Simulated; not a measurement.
# K2Fe2Ru: a trial structure relaxed, part 2 of 3

Where does K2Fe2Ru go from the start given, ThCr2Si2 type (I4/mmm, No. 139)?

DFT PBE, scalar-relativistic, plane waves, PAW. Earlier steps stand in the parts before.

## 3. A loose first relaxation

The input, input.yaml:

```yaml
crystal:
  lattice:
    - [-2.160550932, 2.160550932, 5.6687722474]
    - [2.160550932, -2.160550932, 5.6687722474]
    - [2.160550932, 2.160550932, -5.6687722474]
  atoms:
    - { symbol: K, position: [0.25, 0.75, 0.5] }
    - { symbol: K, position: [0.75, 0.25, 0.5] }
    - { symbol: Fe, position: [0.626, 0.626, 0.0], spin: 2.97 }
    - { symbol: Fe, position: [0.374, 0.374, 0.0], spin: 2.97 }
    - { symbol: Ru, position: [0.0, 0.0, 0.0], spin: 2.2 }
basis:
  ecutwfc: 420
kpoints:
  mp_grid: { grid: [6, 6, 6] }
hamiltonian:
  xc: pbe
scf:
  occupations: { method: gaussian, width: 0.1 }
  lower_state_search: "off"
output:
  forces: true
  stress: true
  eigenvalues: true
  populations: true
magnetization:
  spin_polarized: true
relax:
  adjacent_minimum: "off"
  f_tol: 0.04
  max_steps: 70
  cell: { stress_tol: 0.4 }
```

Started as:

```bash
$ dft run input.yaml --threads 1 --pin off --max-ram 2560MiB --backend cpu --events-out ev --progress --plain --runs-dir out
```

The log of the run:

```text
Warning: RAYON_NUM_THREADS=1 ignored (pool sized by the plan → 1); use --threads N
basis.fft_grid_basis auto: the FFT boxes are laid along the combinations [[1, 0, 1], [0, 1, 1], [0, 0, 1]] of the cell's own vectors, 4.321, 4.321 and 6.440 Å long. The dense box has 30×30×45 points. Along the cell's own vectors, as sized, it would have 45×45×45, 2.25 times as many. Of the 16 symmetry operations that the crystal satisfies within crystal.symmetry.tolerance (time reversal apart; of a slab, those that keep its plane) the dense box along the cell's own vectors carries 16, and the one as laid loses 12 of those. basis.fft_grid_basis: typed keeps the cell's own vectors: state it where this run's energies or levels are differenced outside the engine with another run's, or held beside a run that keeps those vectors.
Engine: dft, aarch64-unknown-linux-gnu
Pseudopotentials: kind: paw
Pseudopotential: K, paw, valence charge 9, recommended cutoff 420 eV (normal), K.paw
Pseudopotential: Fe, paw, valence charge 16, recommended cutoff 420 eV (normal), Fe.paw
Pseudopotential: Ru, paw, valence charge 16, recommended cutoff 420 eV (normal), Ru.paw
Functional definition: PBE
  parameter kappa = 0.804
  parameter beta = 0.06672455060314922
  exchange = pbe_x(kappa = kappa, mu = beta*pi^2/3)
  correlation = pbe_c(beta = beta)
Crystal: 5 atoms, lattice volume = 105.847 Å³
Basis set: ecut = 420 eV, 2043 PW (Γ), FFT grids on a1+a3, a2+a3, a3, exchange–correlation on 60×60×90 points (8 copies of the dense FFT grid, shifted against one another)
Bands: 45, of which v1, the nominal top of the filled ones, is band 33 counted from 1 (32 counted from 0)
Symmetry: 16 space group operations
Space group: I4/mmm (ITA 139), of the structure as read, at distance tolerance 4.7e-5 Å
Magnetic group: BNS 139.531 (UNI 1191), of the structure as read, at distance tolerance 4.7e-5 Å
k-points: 30 of 216
Non-local potential: K, projectors of the file, l = 0: 3, l = 1: 2, l = 2: 2
Non-local potential: Fe, projectors of the file, l = 0: 3, l = 1: 2, l = 2: 3, l = 3: 1
Non-local potential: Ru, projectors of the file, l = 0: 3, l = 1: 2, l = 2: 2, l = 3: 1
PAW form: soft (Blöchl's): semilocal exchange-correlation on the pseudo side does not see the compensation charge
PAW one-centre angular grid: K, 110 points (default); XC on 64 Gauss nodes
PAW one-centre angular grid: Fe, 590 points (default); XC on 64 Gauss nodes
PAW one-centre angular grid: Ru, 590 points (default); XC on 64 Gauss nodes
Initial density: superposition of atomic densities (chi_scale 0.1, normalization cell, long waves kept (reshape's long-wave potential 0.01 eV rms))
Starting moments: Σ|m| = 8.14 μB on 3 of 5 sites
Initial wavefunctions: pseudopotential atomic-orbital guess
Functional: x = pbe(κ = 0.804, μ = 0.2195149727645171), c = pbe(β = 0.06672455060314922)
SCF iter   1: F=—  HF=-17945.423046 eV  |F-HF|=—  |Δ(HF+E_count)|=         —  Δρ=3.28e-1 (↑2.00e-1 ↓3.28e-1)  dr2=4.51e2  dr2_m=2.06e1  M=0.444 μB ∫|m|=0.904 μB  β_m=0.30  ethr=3.10e-3  ⟨swp⟩=8.3  Hψ=12051  notcnv=0
preconditioner: auto → Kerker (q_TF=auto, 2.522 Å⁻¹)  [metal: Δε(μ)=0.039 eV  Ē_g=10.886 eV  σ=0.100 eV  W_gap=0.22  n_scr=32 (ndim 8)  ℏωp=22.2 eV  f_vac=0.000  D(μ)=2.00/eV (n_scr^D=10)]
spin=Collinear: Kerker preconditioning applied to the charge; magnetization (m = ρ↑ − ρ↓) channel mixes plain (no charge-response kernel on spin).
SCF iter   2: F=—  HF=-17917.916893 eV  |F-HF|=—  |Δ(HF+E_count)|=    2.75e1  Δρ=2.33e-1 (↑2.19e-1 ↓2.33e-1)  dr2=2.23e2  dr2_m=1.10e0  M=6.214 μB ∫|m|=6.277 μB  β_m=0.30  ethr=3.10e-3  ⟨swp⟩=4.1  Hψ=7153  notcnv=0  defer=305
SCF iter   3: F=—  HF=-17905.027425 eV  |F-HF|=—  |Δ(HF+E_count)|=    1.29e1  Δρ=1.76e-1 (↑8.50e-2 ↓1.76e-1)  dr2=1.37e2  dr2_m=4.42e0  M=2.822 μB ∫|m|=3.109 μB  β_m=0.30  ethr=3.10e-3  ⟨swp⟩=3.9  Hψ=7174  notcnv=0  defer=187
SCF iter   4: F=—  HF=-17920.336354 eV  |F-HF|=—  |Δ(HF+E_count)|=    1.53e1  Δρ=2.40e-1 (↑8.86e-2 ↓2.40e-1)  dr2=1.64e2  dr2_m=7.94e0  M=7.830 μB ∫|m|=7.973 μB  β_m=0.30  ethr=3.10e-3  ⟨swp⟩=4.0  Hψ=7104  notcnv=0  defer=224
SCF iter   5: F=—  HF=-17902.818335 eV  |F-HF|=—  |Δ(HF+E_count)|=    1.75e1  Δρ=9.40e-2 (↑3.29e-2 ↓9.40e-2)  dr2=1.82e1  dr2_m=2.38e0  M=6.926 μB ∫|m|=7.200 μB  β_m=0.30  ethr=3.10e-3  ⟨swp⟩=3.4  Hψ=6370  notcnv=0  defer=195
SCF iter   6: F=—  HF=-17902.929026 eV  |F-HF|=—  |Δ(HF+E_count)|=   1.11e-1  Δρ=6.97e-2 (↑2.45e-2 ↓6.97e-2)  dr2=2.20e1  dr2_m=5.33e-1  M=5.888 μB ∫|m|=6.139 μB  β_m=0.30  ethr=3.10e-3  ⟨swp⟩=2.2  Hψ=4087  notcnv=0  defer=189
SCF iter   7: F=—  HF=-17902.596559 eV  |F-HF|=—  |Δ(HF+E_count)|=   3.32e-1  Δρ=5.29e-2 (↑2.83e-2 ↓5.29e-2)  dr2=6.24e0  dr2_m=1.11e0  M=6.791 μB ∫|m|=7.149 μB  β_m=0.30  ethr=3.10e-3  ⟨swp⟩=2.2  Hψ=4079  notcnv=0  defer=201
SCF iter   8: F=—  HF=-17902.702203 eV  |F-HF|=—  |Δ(HF+E_count)|=   1.06e-1  Δρ=5.49e-2 (↑2.03e-2 ↓5.49e-2)  dr2=7.48e0  dr2_m=8.28e-1  M=6.954 μB ∫|m|=7.365 μB  β_m=0.30  ethr=3.10e-3  ⟨swp⟩=1.9  Hψ=3167  notcnv=0  defer=199
SCF iter   9: F=—  HF=-17902.509392 eV  |F-HF|=—  |Δ(HF+E_count)|=   1.93e-1  Δρ=1.79e-2 (↑9.75e-3 ↓1.79e-2)  dr2=2.28e-1  dr2_m=1.73e-1  M=6.810 μB ∫|m|=7.251 μB  β_m=1.00  ethr=3.10e-3  ⟨swp⟩=2.0  Hψ=3034  notcnv=0  defer=200
SCF iter  10: F=—  HF=-17902.624587 eV  |F-HF|=—  |Δ(HF+E_count)|=   1.15e-1  Δρ=1.32e-2 (↑4.10e-3 ↓1.32e-2)  dr2=3.35e-1  dr2_m=5.34e-2  M=6.998 μB ∫|m|=7.577 μB  β_m=0.30  ethr=3.45e-4  ⟨swp⟩=2.1  Hψ=4147  notcnv=0  defer=195
SCF iter  11: F=—  HF=-17902.685073 eV  |F-HF|=—  |Δ(HF+E_count)|=   6.05e-2  Δρ=1.90e-2 (↑4.05e-3 ↓1.90e-2)  dr2=1.01e0  dr2_m=7.57e-2  M=7.010 μB ∫|m|=7.610 μB  β_m=0.30  ethr=3.45e-4  ⟨swp⟩=1.0  Hψ=2504  notcnv=0  defer=195
SCF iter  12: F=—  HF=-17902.676533 eV  |F-HF|=—  |Δ(HF+E_count)|=   8.54e-3  Δρ=9.95e-3 (↑4.61e-3 ↓9.95e-3)  dr2=2.35e-1  dr2_m=3.16e-2  M=7.089 μB ∫|m|=7.711 μB  β_m=1.00  ethr=3.45e-4  ⟨swp⟩=1.2  Hψ=2526  notcnv=0  defer=195
SCF iter  13: F=—  HF=-17902.686020 eV  |F-HF|=—  |Δ(HF+E_count)|=   9.49e-3  Δρ=4.34e-3 (↑3.94e-3 ↓4.34e-3)  dr2=9.00e-2  dr2_m=6.48e-3  M=7.184 μB ∫|m|=7.854 μB  β_m=1.00  ethr=3.45e-4  ⟨swp⟩=1.1  Hψ=2812  notcnv=0  defer=192
SCF iter  14: F=—  HF=-17902.691418 eV  |F-HF|=—  |Δ(HF+E_count)|=   5.40e-3  Δρ=2.71e-3 (↑2.71e-3 ↓2.42e-3)  dr2=2.11e-2  dr2_m=3.19e-3  M=7.245 μB ∫|m|=7.933 μB  β_m=0.30  ethr=1.36e-4  ⟨swp⟩=1.0  Hψ=2538  notcnv=0  defer=193
Mixer restart at iter 14: flushing history
spin-set hold released at iteration 14 (site moments contracting): the magnetisation degrees of freedom join the quasi-Newton model from the next iteration; the mixer history was flushed
SCF iter  15: F=—  HF=-17902.699661 eV  |F-HF|=—  |Δ(HF+E_count)|=   8.24e-3  Δρ=6.37e-3 (↑1.63e-3 ↓6.37e-3)  dr2=4.09e-2  dr2_m=1.34e-2  M=7.296 μB ∫|m|=7.984 μB  β_m=0.43  ethr=3.20e-5  ⟨swp⟩=1.7  Hψ=2677  notcnv=0  defer=193
SCF iter  16: F=—  HF=-17902.709629 eV  |F-HF|=—  |Δ(HF+E_count)|=   9.97e-3  Δρ=6.49e-3 (↑3.08e-3 ↓6.49e-3)  dr2=1.37e-1  dr2_m=3.70e-3  M=7.235 μB ∫|m|=7.931 μB  β_m=0.19  ethr=3.20e-5  ⟨swp⟩=2.0  Hψ=3698  notcnv=0  defer=195
SCF iter  17: F=—  HF=-17902.707239 eV  |F-HF|=—  |Δ(HF+E_count)|=   2.39e-3  Δρ=1.82e-3 (↑1.14e-3 ↓1.82e-3)  dr2=1.57e-3  dr2_m=1.79e-3  M=7.312 μB ∫|m|=8.007 μB  β_m=0.27  ethr=3.20e-5  ⟨swp⟩=1.9  Hψ=3324  notcnv=0  defer=188
SCF iter  18: F=—  HF=-17902.708370 eV  |F-HF|=—  |Δ(HF+E_count)|=   1.13e-3  Δρ=7.43e-4 (↑5.20e-4 ↓7.43e-4)  dr2=1.67e-4  dr2_m=2.96e-4  M=7.334 μB ∫|m|=8.033 μB  β_m=0.57  ethr=2.38e-6  ⟨swp⟩=2.0  Hψ=3272  notcnv=0  defer=188
SCF iter  19: F=—  HF=-17902.708687 eV  |F-HF|=—  |Δ(HF+E_count)|=   3.17e-4  Δρ=2.83e-4 (↑1.25e-4 ↓2.83e-4)  dr2=9.35e-5  dr2_m=1.63e-5  M=7.340 μB ∫|m|=8.038 μB  β_m=0.78  ethr=2.53e-7  ⟨swp⟩=2.5  Hψ=4534  notcnv=0  defer=188
SCF iter  20: F=—  HF=-17902.708714 eV  |F-HF|=—  |Δ(HF+E_count)|=   2.73e-5  Δρ=1.60e-4 (↑2.38e-5 ↓1.60e-4)  dr2=4.21e-5  dr2_m=5.33e-6  M=7.344 μB ∫|m|=8.042 μB  β_m=0.89  ethr=1.42e-7  ⟨swp⟩=1.6  Hψ=2826  notcnv=0  defer=188
SCF iter  21: F=—  HF=-17902.708717 eV  |F-HF|=—  |Δ(HF+E_count)|=   2.99e-6  Δρ=7.50e-5 (↑2.48e-5 ↓7.50e-5)  dr2=1.32e-5  dr2_m=7.35e-7  M=7.347 μB ∫|m|=8.044 μB  β_m=0.95  ethr=6.38e-8  ⟨swp⟩=1.6  Hψ=2655  notcnv=0  defer=188
SCF iter  22: F=—  HF=-17902.708717 eV  |F-HF|=—  |Δ(HF+E_count)|=   2.91e-7  Δρ=3.39e-5 (↑9.29e-6 ↓3.39e-5)  dr2=2.94e-6  dr2_m=1.68e-7  M=7.347 μB ∫|m|=8.044 μB  β_m=0.83  ethr=2.00e-8  ⟨swp⟩=1.0  Hψ=2506  notcnv=0  defer=188
iter 23 did not close the SCF: its close was put off until two iterations running show no level that it waits for move by more than its bar (scf_convergence_deferred on its scf_iter line)
SCF iter  23: F=-17902.708717 eV  HF=-17902.708717 eV  |F-HF|=8.75e-8  |Δ(HF+E_count)|=   1.23e-7  Δρ=5.84e-6 (↑1.18e-6 ↓5.84e-6)  dr2=9.76e-8  dr2_m=7.25e-9  M=7.347 μB ∫|m|=8.043 μB  β_m=0.92  ethr=1.52e-10  ⟨swp⟩=10.0  Hψ=11602  notcnv=0
iter 24 did not close the SCF: its close was put off until two iterations running show no level that it waits for move by more than its bar (scf_convergence_deferred on its scf_iter line)
SCF iter  24: F=-17902.708717 eV  HF=-17902.708717 eV  |F-HF|=2.72e-8  |Δ(HF+E_count)|=   1.28e-9  Δρ=3.94e-6 (↑1.49e-6 ↓3.94e-6)  dr2=3.14e-8  dr2_m=1.96e-9  M=7.347 μB ∫|m|=8.043 μB  β_m=0.83  ethr=1.48e-10  ⟨swp⟩=2.0  Hψ=7279  notcnv=0
SCF iter  25: F=-17902.708717 eV  HF=-17902.708717 eV  |F-HF|=5.71e-10  |Δ(HF+E_count)|=   1.44e-9  Δρ=3.58e-7 (↑3.16e-7 ↓3.58e-7)  dr2=6.95e-10  dr2_m=1.76e-11  M=7.347 μB ∫|m|=8.043 μB  ethr=4.76e-11  ⟨swp⟩=2.0  Hψ=6831  notcnv=0
SCF 1 converged in 25 iterations: F = -17902.708717 eV  dr2 = 6.95e-10
relax step   1: F+E_penalty+E_count = -17902.70871666 eV  Δ(F+E_penalty+E_count) = +0.000e0 eV  max|allowed force component| = 4.489e0 eV/Å  Δτ_max = 0.0000 Å  P = +3.258 GPa  Ω = 105.847 Å³  (25 SCF iters, dr2 threshold 1.00e-7 eV, accepted)
[... from here on, the SCF cycles and remarks between the steps are left out ...]
relax step   2: F+E_penalty+E_count = -17904.44226317 eV  Δ(F+E_penalty+E_count) = -1.734e0 eV  max|allowed force component| = 4.170e0 eV/Å  Δτ_max = 0.1950 Å  P = +1.990 GPa  Ω = 105.732 Å³  energy of the carried Pulay correction = +2.255e-5 eV  (11 SCF iters, dr2 threshold 5.00e-7 eV, accepted)
relax step   3: F+E_penalty+E_count = -17905.75718083 eV  Δ(F+E_penalty+E_count) = -1.315e0 eV  max|allowed force component| = 1.960e0 eV/Å  Δτ_max = 0.1956 Å  P = +2.631 GPa  Ω = 105.925 Å³  energy of the carried Pulay correction = -1.533e-5 eV  (13 SCF iters, dr2 threshold 5.00e-7 eV, accepted)
relax step   4: F+E_penalty+E_count = -17906.12542290 eV  Δ(F+E_penalty+E_count) = -3.682e-1 eV  max|allowed force component| = 3.467e0 eV/Å  Δτ_max = 0.1724 Å  P = +4.624 GPa  Ω = 108.795 Å³  energy of the carried Pulay correction = -5.704e-4 eV  (13 SCF iters, dr2 threshold 5.00e-7 eV, accepted)
relax step   5: F+E_penalty+E_count = -17906.67154051 eV  Δ(F+E_penalty+E_count) = -5.461e-1 eV  max|allowed force component| = 5.410e-1 eV/Å  Δτ_max = 0.0481 Å  P = -0.034 GPa  Ω = 112.484 Å³  energy of the carried Pulay correction = -1.262e-3 eV  (12 SCF iters, dr2 threshold 5.00e-7 eV, accepted)
relax step   6: F+E_penalty+E_count = -17906.99281568 eV  Δ(F+E_penalty+E_count) = -3.213e-1 eV  max|allowed force component| = 6.039e-2 eV/Å  Δτ_max = 0.0463 Å  P = -1.018 GPa  Ω = 112.627 Å³  energy of the carried Pulay correction = -1.289e-3 eV  (10 SCF iters, dr2 threshold 5.00e-7 eV, accepted)
relax step   7: F+E_penalty+E_count = -17907.36834356 eV  Δ(F+E_penalty+E_count) = -3.755e-1 eV  max|allowed force component| = 2.791e-1 eV/Å  Δτ_max = 0.0324 Å  P = -1.096 GPa  Ω = 105.898 Å³  energy of the carried Pulay correction = -1.003e-5 eV  (12 SCF iters, dr2 threshold 5.00e-7 eV, accepted)
relax step   8: F+E_penalty+E_count = -17907.51597841 eV  Δ(F+E_penalty+E_count) = -1.476e-1 eV  max|allowed force component| = 6.551e-4 eV/Å  Δτ_max = 0.0094 Å  P = +0.609 GPa  Ω = 97.375 Å³  energy of the carried Pulay correction = +1.731e-3 eV  (12 SCF iters, dr2 threshold 5.00e-7 eV, accepted)
relax step   9: F+E_penalty+E_count = -17907.51782766 eV  Δ(F+E_penalty+E_count) = -1.849e-3 eV  max|allowed force component| = 7.574e-3 eV/Å  Δτ_max = 0.0033 Å  P = -0.047 GPa  Ω = 98.366 Å³  energy of the carried Pulay correction = +1.521e-3 eV  (11 SCF iters, dr2 threshold 5.00e-7 eV, accepted)
relax step  10: F+E_penalty+E_count = -17907.66151423 eV  Δ(F+E_penalty+E_count) = -1.437e-1 eV  max|allowed force component| = 1.726e-1 eV/Å  Δτ_max = 0.0000 Å  P = +1.925 GPa  Ω = 98.366 Å³  stress off target by 5.50e0 GPa  SCF on the basis re-selected at this cell (its energy is not comparable with the rows above)  (11 SCF iters)
relax step  11: F+E_penalty+E_count = -17907.72685189 eV  Δ(F+E_penalty+E_count) = -6.534e-2 eV  max|allowed force component| = 1.173e-1 eV/Å  Δτ_max = 0.0155 Å  P = +1.275 GPa  Ω = 99.065 Å³  energy of the carried Pulay correction = -3.846e-4 eV  (11 SCF iters, dr2 threshold 5.00e-7 eV, accepted)
relax step  12: F+E_penalty+E_count = -17907.73510959 eV  Δ(F+E_penalty+E_count) = -8.258e-3 eV  max|allowed force component| = 8.892e-2 eV/Å  Δτ_max = 0.0158 Å  P = -0.868 GPa  Ω = 103.255 Å³  energy of the carried Pulay correction = -1.607e-3 eV  (12 SCF iters, dr2 threshold 5.00e-7 eV, accepted)
relax step  13: F+E_penalty+E_count = -17907.74310895 eV  Δ(F+E_penalty+E_count) = -7.999e-3 eV  max|allowed force component| = 1.003e-2 eV/Å  Δτ_max = 0.0050 Å  P = -0.012 GPa  Ω = 101.504 Å³  energy of the carried Pulay correction = -1.116e-3 eV  (8 SCF iters, dr2 threshold 5.00e-7 eV, accepted)
relax step  14: F+E_penalty+E_count = -17907.74558123 eV  Δ(F+E_penalty+E_count) = -2.472e-3 eV  max|allowed force component| = 1.250e-3 eV/Å  Δτ_max = 0.0000 Å  P = +0.033 GPa  Ω = 101.504 Å³  stress off target by 3.70e-2 GPa  SCF on the basis re-selected at this cell (its energy is not comparable with the rows above)  (8 SCF iters)
basis re-selected at this cell: Δ(F+E_penalty+E_count) = -2.472e-3 eV, ΔP = +0.045 GPa vs the last step (what re-selecting the basis moved, of the pressure what is left beyond the Pulay correction that the steps carried, after the strain that the cell walked since its last selection, with what the two solves' SCF thresholds leave and, on support functions, any second-order correction that the steps lacked; it is no measure of the basis error at this ecutwfc). The dense FFT grid was sized anew with the basis: this SCF ran on 25×25×54 points, the steps before it on 27×27×50, so part of this shift can come from that change (see relax.cell in the input reference). This SCF's stress stands 3.70e-2 GPa from its target on what of the cell is left free (relax.cell.stress_tol is 4.00e-1 GPa) and its largest allowed force component is 1.25e-3 eV/Å (relax.f_tol is 4.00e-2 eV/Å): within both
SCF converged after 8 iterations
Magnetization: 6.3985 μB (36.1993 up, 29.8007 down)
Absolute magnetization: 7.0328 μB (∫|ρ↑−ρ↓|, with the PAW one-centre terms)
Spin contamination: 0.2994 ħ² per cell (⟨S²⟩ above its minimum at these occupations)
Per-site moments (μB) at R_I (Å): [(-0.005856608228879304, 1.0855710044716036), (-0.005856608228879413, 1.0855710044716036), (2.5033868898290006, 0.8488641013209338), (2.5033868898289997, 0.8488641013209338), (0.9451936086130797, 1.1655929698558307)]
Free energy (F): -17907.745581 eV
Harris-Foulkes:  -17907.745581 eV  (|F-HF|=7.71e-10)
Internal energy: -17907.731212 eV  (E = F + TS)
E sigma→0 (E₀):  -17907.738397 eV
Entropy (-TS):   -0.014369 eV (-2.874 meV/atom)
Fermi energy:    11.086884 eV
--- Per-component energies (eV) ---
  E_band       = -1023.060003
  E_kinetic    = 1720.859989
  E_local      = -9858.844939  (includes V_loc(G=0)·N_el)
  E_nonlocal   = 821.749015
  E_hartree    = 4025.679151
  E_xc         = -690.406887
  E_vxc        = -864.163743  (∫ρ·V_xc dr)
  E_paw        = -7767.089235  (= ΣΔE_a)
  E_vpaw       = -894.023879  (= ΣTr[D̂ρ^β])
  E_aug_tail   = 0.001439  (compensation charges beyond the density's cutoff)
  E_ewald      = -6159.679744
  E_smearing   = -0.014369  (= −TS)
  E_closure    = -0.000000  (closes the sum)
  Σ components = -17907.745581   (vs F -17907.745581, Δ=0.00e0)
--- Forces (eV/Å), atoms counted from 1 ---
  atom   1  K      0.00000000    -0.00000000     0.00000000
  atom   2  K     -0.00000000    -0.00000000     0.00000000
  atom   3  Fe     0.00000000     0.00000000     0.00125048
  atom   4  Fe    -0.00000000     0.00000000    -0.00125048
  atom   5  Ru     0.00000000     0.00000000    -0.00000000
  max |Σ_I F_I| component: 2.06e-18 eV/Å
--- Stress (GPa, compression-positive) ---
        0.037007       0.000000      -0.000000
        0.000000       0.037007      -0.000000
       -0.000000      -0.000000       0.025253
  P = ⅓ Tr σ = 0.0331 GPa (0.331 kbar)
--- Band table (eV; the first three rows and the last of 60) ---
  k-point 0 ↑: bands = ["-77.3512", "-77.2285", "-61.3241", "-43.6903", "-43.3981", "-43.3981", "-43.3154", "-43.3154", "-43.0025", "-31.3876", "-31.3876", "-31.1573", "-22.2412", "-20.8144", "-6.4804", "-6.4804", "-5.4002", "-4.1826", "-3.6733", "-3.6733", "5.3710", "7.2173", "7.4870", "7.8337", "7.8337", "8.0880", "8.6792", "8.8195", "8.9078", "9.4491", "9.4697", "9.6661", "9.6661", "10.1796", "10.1796", "10.3207", "11.1063", "11.3465", "11.6245", "13.4101", "14.0342", "14.0342", "14.0432", "17.7887", "17.7887"]
[... 3 lines left out ...]
--- Relaxed structure (12 steps of the walk, 12 accepted, 2 SCFs on fresh bases) ---
  F+E_penalty+E_count = -17907.74558123 eV   max|allowed force component| = 1.250e-3 eV/Å   (the final SCF, on the basis selected at the relaxed cell)
  cell:  # Å, volume = 101.5040 Å³
    - [-1.8608839241730009, 1.8608839241730009, 7.327984644262315]
    - [1.8608839241730009, -1.8608839241730009, 7.327984644262315]
    - [1.8608839241730009, 1.8608839241730009, -7.327984644262315]
  atoms:
    - { symbol: K, position: [0.24999999999999994, 0.75, 0.49999999999999994] }
    - { symbol: K, position: [0.75, 0.24999999999999994, 0.49999999999999994] }
    - { symbol: Fe, position: [0.5702052633410569, 0.5702052633410569, 3.179467351858304e-33] }
    - { symbol: Fe, position: [0.42979473665894313, 0.42979473665894313, 1.9869771276680657e-33] }
    - { symbol: Ru, position: [3.060139656823309e-20, 3.06013965682326e-20, -5.029484700940786e-34] }
--- Löwdin populations: 5 sites ---
  site symbol       q [e]    m [muB]
     0      K      8.4215    -0.0441
     1      K      8.4215    -0.0441
     2     Fe     15.8204     2.8256
     3     Fe     15.8204     2.8256
     4     Ru     16.4094     0.9966
  spilling = 0.016769 (of n_electrons = 66.000000)
```

It took 5.7 min on 1 thread of Arm Neoverse V1, shared host; peak memory 0.52 GiB.

The steps of the relaxation:

| step | energy from step 1 (eV/cell) | largest force component (eV/Å) | pressure (GPa) | volume (Å³) |
| --- | --- | --- | --- | --- |
| 1 | 0.0000 | 4.4892 | 3.26 | 105.85 |
| 2 | -1.7335 | 4.1696 | 1.99 | 105.73 |
| 3 | -3.0485 | 1.9597 | 2.63 | 105.93 |
| 4 | -3.4167 | 3.4671 | 4.62 | 108.79 |
| 5 | -3.9628 | 0.5410 | -0.03 | 112.48 |
| 6 | -4.2841 | 0.0604 | -1.02 | 112.63 |
| 7 | -4.6596 | 0.2791 | -1.10 | 105.90 |
| 8 | -4.8073 | 0.0007 | 0.61 | 97.38 |
| 9 | -4.8091 | 0.0076 | -0.05 | 98.37 |
| 10 | -4.9528 | 0.1726 | 1.92 | 98.37 |
| 11 | -5.0181 | 0.1173 | 1.28 | 99.06 |
| 12 | -5.0264 | 0.0889 | -0.87 | 103.25 |
| 13 | -5.0344 | 0.0100 | -0.01 | 101.50 |
| 14 | -5.0369 | 0.0013 | 0.03 | 101.50 |

Step 1 is the start. Steps 10, 14 each repeat the geometry before them on a plane-wave basis chosen anew, so the energy can jump there without any move.

Lengths and angles in the start's conventional setting:

|  | before | after | change |
| --- | --- | --- | --- |
| a (Å) | 4.321 | 3.722 | -13.9 % |
| b (Å) | 4.321 | 3.722 | -13.9 % |
| c (Å) | 11.338 | 14.656 | +29.3 % |
| volume (Å³/atom) | 21.17 | 20.30 | -4.1 % |
| shortest distance (Å) | 2.578 | 2.058 | -20.2 % |
| space group (0.01 Å) | I4/mmm | I4/mmm | same |

Forces and stress were held to the start's 16 operations: a distortion of lower symmetry was not tested.

Site by site:

```
atom  moment in the atom's sphere (μB)  Löwdin electrons
  K1                             -0.01              8.42
  K2                             -0.01              8.42
 Fe3                              2.50             15.82
 Fe4                              2.50             15.82
 Ru5                              0.95             16.41
```

The Löwdin counts miss 1.11 of the 66 electrons, which the atomic orbitals do not span, so they are no charges.

[end of part 2 of 3]
